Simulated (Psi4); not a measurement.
# As2 (SMILES [As]#[As]): MP3/def2-TZVPPD, part 2 of 2

Psi4 1.11. Earlier steps stand in the parts before.

## (3) The doublet anion

Contents of run_ase.py:

```python
import numpy as np
from ase.calculators.psi4 import Psi4
from ase import Atoms

mol = Atoms(['As', 'As'], positions=[
    [0.000000, 0.000000, 0.002480],
    [0.000000, 0.000000, 2.091490],
])
calc = Psi4(atoms=mol, method='mp3', basis='def2-TZVPPD', memory='2200MB', num_threads=1, charge=-1, multiplicity=2, label='calc', reference='uhf')
calc.psi4.set_options({'puream': True, 'e_convergence': 1e-09, 'd_convergence': 1e-08, 'scf_type': 'pk', 'num_frozen_docc': 18, 'maxiter': 100, 'mp_type': 'conv'})
mol.calc = calc

print(f'energy: {mol.get_potential_energy():.6f} eV')
```

On the command line:

```console
python run_ase.py
```

calc.dat:

```text
=> Loading Basis Set <=

    Name: DEF2-TZVPPD
    Role: ORBITAL
    Keyword: BASIS

         ---------------------------------------------------------
                                   SCF
                              UHF Reference
                        1 Threads,   2098 MiB Core
         ---------------------------------------------------------

  ==> Geometry <==

    Molecular point group: c1
    Full point group: D_inf_h

    Geometry (in Angstrom), charge = -1, multiplicity = 2:

       Center              X                  Y                   Z               Mass
    ------------   -----------------  -----------------  -----------------  -----------------
         AS           0.000000000000     0.000000000000    -1.044505000000    74.921594570000
         AS           0.000000000000     0.000000000000     1.044505000000    74.921594570000

  Running in c1 symmetry.

  Rotational constants: A = ************  B =      0.10312  C =      0.10312 [cm^-1]
  Rotational constants: A = ************  B =   3091.42806  C =   3091.42806 [MHz]
  Nuclear repulsion =  275.859848645832244

  Charge       = -1
  Multiplicity = 2
  Electrons    = 67
  Nalpha       = 34
  Nbeta        = 33

  ==> Algorithm <==

  SCF Algorithm Type is PK.
  DIIS enabled.
  MOM disabled.
  Fractional occupation disabled.
  Guess Type is SAD.
  Energy threshold   = 1.00e-09
  Density threshold  = 1.00e-08
  Integral threshold = 1.00e-12

  ==> Primary Basis <==

  Basis Set: DEF2-TZVPPD
    Blend: DEF2-TZVPPD
    Number of shells: 36
    Number of basis functions: 108
    Number of Cartesian functions: 124
    Spherical Harmonics?: true
    Max angular momentum: 3

  ==> Integral Setup <==

  Using in-core PK algorithm.
   Calculation information:
      Number of atoms:                   2
      Number of AO shells:              36
      Number of primitives:             82
      Number of atomic orbitals:       124
      Number of basis functions:       108

      Integral cutoff                 1.00e-12
      Number of threads:                 1

  Performing in-core PK
  Using 34650882 doubles for integral storage.
  We computed 205999 shell quartets total.
  Whereas there are 222111 unique shell quartets.

  ==> DiskJK: Disk-Based J/K Matrices <==

    J tasked:                  Yes
    K tasked:                  Yes
    wK tasked:                  No
    Memory [MiB]:             1573
    Schwarz Cutoff:          1E-12

  Minimum eigenvalue in the overlap matrix is 8.2612863291E-04.
  Reciprocal condition number of the overlap matrix is 1.6833356549E-04.
    Using symmetric orthogonalization.

  ==> Pre-Iterations <==

  SCF Guess: Superposition of Atomic Densities via on-the-fly atomic UHF (no occupation information).

   -------------------------
    Irrep   Nso     Nmo
   -------------------------
     A        108     108
   -------------------------
    Total     108     108
   -------------------------

  ==> Iterations <==

                        Total Energy        Delta E     RMS |[F,P]|

   @UHF iter SAD: -4460.58382583961247   -4.46058e+03   0.00000e+00
   @UHF iter   1: -4466.67644470004689   -6.09262e+00   3.02331e-02 DIIS/ADIIS
   @UHF iter   2: -4467.65736719101187   -9.80922e-01   2.25730e-02 DIIS/ADIIS
   @UHF iter   3: -4468.41566375227012   -7.58297e-01   1.54764e-03 DIIS/ADIIS
   @UHF iter   4: -4468.42075019815184   -5.08645e-03   1.48597e-04 DIIS/ADIIS
   @UHF iter   5: -4468.42100184098672   -2.51643e-04   5.36955e-05 DIIS
   @UHF iter   6: -4468.42105422487566   -5.23839e-05   2.18311e-05 DIIS
   @UHF iter   7: -4468.42106625365068   -1.20288e-05   4.13055e-06 DIIS
   @UHF iter   8: -4468.42106675933155   -5.05681e-07   8.84624e-07 DIIS
   @UHF iter   9: -4468.42106678151958   -2.21880e-08   2.48731e-07 DIIS
   @UHF iter  10: -4468.42106678344953   -1.92995e-09   5.85502e-08 DIIS
   @UHF iter  11: -4468.42106678355503   -1.05501e-10   1.24183e-08 DIIS
   @UHF iter  12: -4468.42106678356322   -8.18545e-12   2.32128e-09 DIIS
  Energy and wave function converged.

  ==> Post-Iterations <==

   @Spin Contamination Metric:   2.530205803E-02
   @S^2 Expected:                7.500000000E-01
   @S^2 Observed:                7.753020580E-01
   @S   Expected:                5.000000000E-01
   @S   Observed:                5.000000000E-01

    Orbital Energies [Eh]
    ---------------------

    Alpha Occupied:

       1A   -432.345757     2A   -432.345750     3A    -56.071573
       4A    -56.071566     5A    -49.917186     6A    -49.917174
       7A    -49.916491     8A    -49.916479     9A    -49.915128
      10A    -49.915111    11A     -7.793553    12A     -7.793306
      13A     -5.648354    14A     -5.648174    15A     -5.647792
      16A     -5.647599    17A     -5.645569    18A     -5.644061
      19A     -1.884921    20A     -1.880957    21A     -1.878825
      22A     -1.878418    23A     -1.878082    24A     -1.877934
      25A     -1.877171    26A     -1.874731    27A     -1.871196
      28A     -1.868353    29A     -0.638375    30A     -0.404334
      31A     -0.172039    32A     -0.157548    33A     -0.121856
      34A     -0.033382

    Alpha Virtual:

      35A      0.207624    36A      0.245599    37A      0.275394
      38A      0.329191    39A      0.329602    40A      0.337183
      41A      0.363813    42A      0.374634    43A      0.379409
      44A      0.379681    45A      0.384889    46A      0.392479
      47A      0.392659    48A      0.479915    49A      0.593160
      50A      0.598337    51A      0.654656    52A      0.661977
      53A      0.662191    54A      0.719483    55A      0.720694
      56A      0.738795    57A      0.769898    58A      0.770350
      59A      0.816462    60A      0.819424    61A      0.851706
      62A      0.887762    63A      0.895786    64A      1.016127
      65A      1.033662    66A      1.309793    67A      1.449503
      68A      1.455374    69A      1.491478    70A      1.522522
      71A      1.522676    72A      1.616596    73A      1.616597
      74A      1.620573    75A      1.620593    76A      1.668773
      77A      1.668778    78A      1.695774    79A      1.696402
      80A      1.707291    81A      1.707291    82A      1.805056
      83A      1.807645    84A      1.850761    85A      1.925441
      86A      1.925450    87A      2.037890    88A      2.266876
      89A      2.272697    90A      2.319836    91A      2.754520
      92A      2.755195    93A      3.051116    94A      3.053693
      95A      3.062797    96A      3.671149    97A      3.784816
      98A      3.784866    99A      3.837310   100A      3.844791
     101A      3.850828   102A      3.851074   103A      3.914854
     104A      3.923321   105A      3.959137   106A      4.111305
     107A      6.431862   108A      7.261786

    Beta Occupied:

       1A   -432.344415     2A   -432.344407     3A    -56.071011
       4A    -56.071005     5A    -49.916251     6A    -49.916239
       7A    -49.914919     8A    -49.914901     9A    -49.913635
      10A    -49.913623    11A     -7.791026    12A     -7.790761
      13A     -5.647445    14A     -5.647249    15A     -5.645406
      16A     -5.643886    17A     -5.638763    18A     -5.638568
      19A     -1.884957    20A     -1.881088    21A     -1.876871
      22A     -1.876340    23A     -1.875306    24A     -1.874864
      25A     -1.874827    26A     -1.874814    27A     -1.868651
      28A     -1.866358    29A     -0.616725    30A     -0.352626
      31A     -0.142669    32A     -0.117926    33A     -0.094274

    Beta Virtual:

      34A      0.215900    35A      0.241077    36A      0.249758
      37A      0.276308    38A      0.333635    39A      0.334213
      40A      0.340453    41A      0.379732    42A      0.383063
      43A      0.385771    44A      0.395938    45A      0.398203
      46A      0.401891    47A      0.403123    48A      0.490262
      49A      0.594504    50A      0.608877    51A      0.655735
      52A      0.674741    53A      0.678408    54A      0.726043
      55A      0.740586    56A      0.761779    57A      0.796835
      58A      0.797461    59A      0.820938    60A      0.838939
      61A      0.860765    62A      0.899726    63A      0.919678
      64A      1.020135    65A      1.043686    66A      1.314708
      67A      1.450461    68A      1.464384    69A      1.497455
      70A      1.531424    71A      1.532309    72A      1.635287
      73A      1.635320    74A      1.638685    75A      1.639334
      76A      1.685062    77A      1.685254    78A      1.696866
      79A      1.715814    80A      1.728476    81A      1.728494
      82A      1.806109    83A      1.826862    84A      1.857289
      85A      1.938657    86A      1.939512    87A      2.044985
      88A      2.269069    89A      2.287963    90A      2.326530
      91A      2.757114    92A      2.776685    93A      3.053242
      94A      3.063790    95A      3.072246    96A      3.672511
      97A      3.792025    98A      3.792163    99A      3.837810
     100A      3.850925   101A      3.857406   102A      3.858338
     103A      3.915676   104A      3.930431   105A      3.965768
     106A      4.114444   107A      6.436149   108A      7.265043

    Final Occupation by Irrep:
              A
    DOCC [    33 ]
    SOCC [     1 ]
    NA   [    34 ]
    NB   [    33 ]

  @UHF Final Energy: -4468.42106678356322

   => Energetics <=

    Nuclear Repulsion Energy =            275.8598486458322441
    One-Electron Energy =               -6796.6212749774758777
    Two-Electron Energy =                2052.3403595480804142
    Total Energy =                      -4468.4210667835632194

  UHF NO Occupations:
  HONO-2 :   32  A 1.9978196
  HONO-1 :   33  A 1.9916617
  HONO-0 :   34  A 1.0000000
  LUNO+0 :   35  A 0.0083383
  LUNO+1 :   36  A 0.0021804
  LUNO+2 :   37  A 0.0019515
  LUNO+3 :   38  A 0.0001021

Computation Completed

Properties will be evaluated at   0.000000,   0.000000,   0.000000 [a0]

Properties computed using the SCF density matrix

 Multipole Moments:

 ------------------------------------------------------------------------------------
     Multipole            Electronic (a.u.)      Nuclear  (a.u.)        Total (a.u.)
 ------------------------------------------------------------------------------------

 L = 1.  Multiply by 2.5417464519 to convert [e a0] to [Debye]
 Dipole X            :          0.0000000            0.0000000            0.0000000
 Dipole Y            :         -0.0000000            0.0000000           -0.0000000
 Dipole Z            :         -0.0000000            0.0000000           -0.0000000
 Magnitude           :                                                    0.0000000

 ------------------------------------------------------------------------------------

	total time  =          8 seconds =       0.13 minutes
 MINTS: Wrapper to libmints.

   Calculation information:
      Number of threads:                 1
      Number of atoms:                   2
      Number of AO shells:              36
      Number of SO shells:              36
      Number of primitives:             82
      Number of atomic orbitals:       124
      Number of basis functions:       108

      Number of irreps:                  1
      Integral cutoff                 1.00e-12
      Number of functions per irrep: [ 108 ]

 OEINTS: Overlap, kinetic, potential, dipole, and quadrupole integrals
         stored in file 35.

      Computing two-electron integrals...done
      Computed 3346447 non-zero two-electron integrals.
        Stored in file 33.

  Module OCC Options:
  ----------------------------------------------------------------------------
  ACTIVE                        => (empty)
  BASIS_RELATIVISTIC            => (empty)
  BENCH                         => (empty)
  CACHELEVEL                    => (empty)
  CCL_ENERGY                    => (empty)
  CC_MAXITER                    => (empty)
  CC_TYPE                       => (empty)
  CEPA_OS_SCALE                 => (empty)
  CEPA_SOS_SCALE                => (empty)
  CEPA_SS_SCALE                 => (empty)
  CEPA_TYPE                     => (empty)
  CI_TYPE                       => (empty)
  CUBEPROP_BASIS_FUNCTIONS      => (empty)
  CUBEPROP_FILEPATH             => (empty)
  CUBEPROP_ISOCONTOUR_THRESHOLD => (empty)
  CUBEPROP_ORBITALS             => (empty)
  CUBEPROP_TASKS                => (empty)
  CUBIC_BASIS_TOLERANCE         => (empty)
  CUBIC_BLOCK_MAX_POINTS        => (empty)
  CUBIC_GRID_OVERAGE            => (empty)
  CUBIC_GRID_SPACING            => (empty)
  CUTOFF                        => (empty)
  DDX                           => (empty)
  DEBUG                         => (empty)
  DERTYPE                       => (empty)
  DF_BASIS_CC                   => (empty)
  DIE_IF_NOT_CONVERGED          => (empty)
  DIIS_MAX_VECS                 => (empty)
  DIIS_MIN_VECS                 => (empty)
  DKH_ORDER                     => (empty)
  DOCC                          => (empty)
  DO_DIIS                       => (empty)
  DO_LEVEL_SHIFT                => (empty)
  DO_SCS                        => (empty)
  DO_SOS                        => (empty)
  E3_SCALE                      => (empty)
  EA_POLES                      => (empty)
  EKT_EA                        => (empty)
  EKT_IP                        => (empty)
  EP_EA_POLES                   => (empty)
  EP_IP_POLES                   => (empty)
  EP_MAXITER                    => (empty)
  EXTERNAL_POTENTIAL_SYMMETRY   => (empty)
  E_CONVERGENCE                 => 1e-09           !
  FREEZE_CORE                   => (empty)
  FREEZE_CORE_POLICY            => (empty)
  FROZEN_DOCC                   => (empty)
  FROZEN_UOCC                   => (empty)
  INTEGRAL_PACKAGE              => (empty)
  IP_POLES                      => (empty)
  LEVEL_SHIFT                   => (empty)
  LITERAL_CFOUR                 => (empty)
  LS_THC_BASIS_TOLERANCE        => (empty)
  LS_THC_DF                     => (empty)
  LS_THC_PRUNING_SCHEME         => (empty)
  LS_THC_RADIAL_POINTS          => (empty)
  LS_THC_SPHERICAL_POINTS       => (empty)
  LS_THC_S_EPSILON              => (empty)
  LS_THC_WEIGHTS_TOLERANCE      => (empty)
  MAT_NUM_COLUMN_PRINT          => (empty)
  MAX_MOGRAD_CONVERGENCE        => (empty)
  MAX_RADIAL_MOMENT             => (empty)
  MBIS_D_CONVERGENCE            => (empty)
  MBIS_MAXITER                  => (empty)
  MBIS_PRUNING_SCHEME           => (empty)
  MBIS_RADIAL_POINTS            => (empty)
  MBIS_SPHERICAL_POINTS         => (empty)
  MOGRAD_DAMPING                => (empty)
  MOLDEN_WITH_VIRTUAL           => (empty)
  MO_MAXITER                    => (empty)
  MO_READ                       => (empty)
  MO_STEP_MAX                   => (empty)
  MO_WRITE                      => (empty)
  MP2_OS_SCALE                  => (empty)
  MP2_SOS_SCALE                 => (empty)
  MP2_SOS_SCALE2                => (empty)
  MP2_SS_SCALE                  => (empty)
  MP2_TYPE                      => (empty)
  MP_TYPE                       => CONV            !
  NAT_ORBS                      => (empty)
  NUM_FROZEN_DOCC               => 18              !
  NUM_FROZEN_UOCC               => (empty)
  NUM_GPUS                      => (empty)
  OCC_ORBS_PRINT                => (empty)
  OEPROP                        => (empty)
  OPT_METHOD                    => (empty)
  ORBITAL_OPTIMIZER_PACKAGE     => (empty)
  ORB_OPT                       => FALSE           !
  ORB_RESP_SOLVER               => (empty)
  ORTH_TYPE                     => (empty)
  OS_SCALE                      => (empty)
  PARENT_SYMMETRY               => (empty)
  PCG_BETA_TYPE                 => (empty)
  PCG_CONVERGENCE               => (empty)
  PCG_MAXITER                   => (empty)
  PCM                           => (empty)
  PE                            => (empty)
  PRINT                         => (empty)
  PRINT_NOONS                   => (empty)
  PROPERTIES                    => (empty)
  PROPERTIES_ORIGIN             => (empty)
  PUREAM                        => TRUE            !
  QC_MODULE                     => (empty)
  RAS1                          => (empty)
  RAS2                          => (empty)
  RAS3                          => (empty)
  RAS4                          => (empty)
  RELATIVISTIC                  => (empty)
  RELAXED                       => (empty)
  REMP_A                        => (empty)
  RESTRICTED_DOCC               => (empty)
  RESTRICTED_UOCC               => (empty)
  RMS_MOGRAD_CONVERGENCE        => (empty)
  R_CONVERGENCE                 => (empty)
  SCF_TYPE                      => PK              !
  SCREENING                     => (empty)
  SCS_TYPE                      => (empty)
  SOCC                          => (empty)
  SOS_TYPE                      => (empty)
  SPIN_SCALE_TYPE               => NONE            !
  SS_SCALE                      => (empty)
  SYMMETRIZE                    => (empty)
  TPDM_ABCD_TYPE                => (empty)
  WFN                           => (empty)
  WFN_TYPE                      => OMP3            !
  WRITER_FILE_LABEL             => (empty)
  ZORA_BASIS_TOLERANCE          => (empty)
  ZORA_NR_DEBUG                 => (empty)
  ZORA_PRUNING_SCHEME           => (empty)
  ZORA_RADIAL_POINTS            => (empty)
  ZORA_SPHERICAL_POINTS         => (empty)

 ==============================================================================
 ==============================================================================
 ==============================================================================

                             MP3

 ==============================================================================
 ==============================================================================
 ==============================================================================

	MO spaces per irreps...

	IRREP   FC   AOCC  BOCC  AVIR    BVIR  FV
	==========================================
	   A    18    16    15    74     75     0
	==========================================

	Computing MP2 energy using SCF MOs (Canonical MP2)...
	==============================================================================
	Nuclear Repulsion Energy (a.u.)    :   275.85984864583224
	SCF Energy (a.u.)                  : -4468.42106678356322
	REF Energy (a.u.)                  : -4468.42106678356322
	Alpha-Alpha Contribution (a.u.)    :    -0.08430275298871
	Alpha-Beta Contribution (a.u.)     :    -0.34852977500246
	Beta-Beta Contribution (a.u.)      :    -0.07937019464777
	Scaled_SS Correlation Energy (a.u.):    -0.05455764921216
	Scaled_OS Correlation Energy (a.u.):    -0.41823573000295
	SCS-MP2 Total Energy (a.u.)        : -4468.89386016277876
	SOS-MP2 Total Energy (a.u.)        : -4468.87415549106663
	SCSN-MP2 Total Energy (a.u.)       : -4468.70913117140390
	SCS-MP2-VDW Total Energy (a.u.)    : -4468.94902136938435
	SOS-PI-MP2 Total Energy (a.u.)     : -4468.90900846856675
	MP2 Correlation Energy (a.u.)      :    -0.51220272263894
	MP2 Total Energy (a.u.)            : -4468.93326950620212
	==============================================================================

	Computing MP3 energy using SCF MOs (Canonical MP3)...
	==============================================================================
	Nuclear Repulsion Energy (a.u.)    :   275.85984864583224
	SCF Energy (a.u.)                  : -4468.42106678356322
	REF Energy (a.u.)                  : -4468.42106678356322
	Alpha-Alpha Contribution (a.u.)    :    -0.07590822238940
	Alpha-Beta Contribution (a.u.)     :    -0.35519396173185
	Beta-Beta Contribution (a.u.)      :    -0.07076368382021
	MP2.5 Correlation Energy (a.u.)    :    -0.50703429529040
	MP2.5 Total Energy (a.u.)          : -4468.92810107885362
	SCS-MP3 Total Energy (a.u.)        : -4468.89127594910497
	3rd Order Energy (a.u.)            :     0.01033685469702
	MP3 Correlation Energy (a.u.)      :    -0.50186586794146
	MP3 Total Energy (a.u.)            : -4468.92293265150511
	==============================================================================

	total time  =         45 seconds =       0.75 minutes
```

On the terminal:

```text
energy: -121605.587034 eV
```

Wall time 61 s (1 thread of AMD EPYC 7R43 (Zen 3), shared host); peak memory 0.97 GiB.

## (4) Results

This closing draws on all 2 parts.

At MP3/def2-TZVPPD, 18 core orbitals frozen:

```
                                                                 quantity           value
                                                singlet As2: total energy  -4468.90608 Eh
                         singlet As2: HOMO energy (Hartree–Fock orbitals)        -9.30 eV
                         singlet As2: LUMO energy (Hartree–Fock orbitals)         0.21 eV
                       singlet As2: HOMO–LUMO gap (Hartree–Fock orbitals)         9.51 eV
                singlet As2: correlation energy (18 core orbitals frozen)      -497.0 mEh
                                              doublet anion: total energy  -4468.92293 Eh
doublet anion: HOMO energy (Hartree–Fock orbitals) (highest over α and β)        -0.91 eV
 doublet anion: LUMO energy (Hartree–Fock orbitals) (lowest over α and β)         5.65 eV
              doublet anion: correlation energy (18 core orbitals frozen)      -501.9 mEh
                         doublet anion: ⟨S²⟩ of the reference determinant           0.775
                        vertical electron affinity (to the doublet anion)        0.459 eV
```

What this shows: At fixed nuclei the extra electron is bound by 0.46 eV (10.6 kcal/mol).
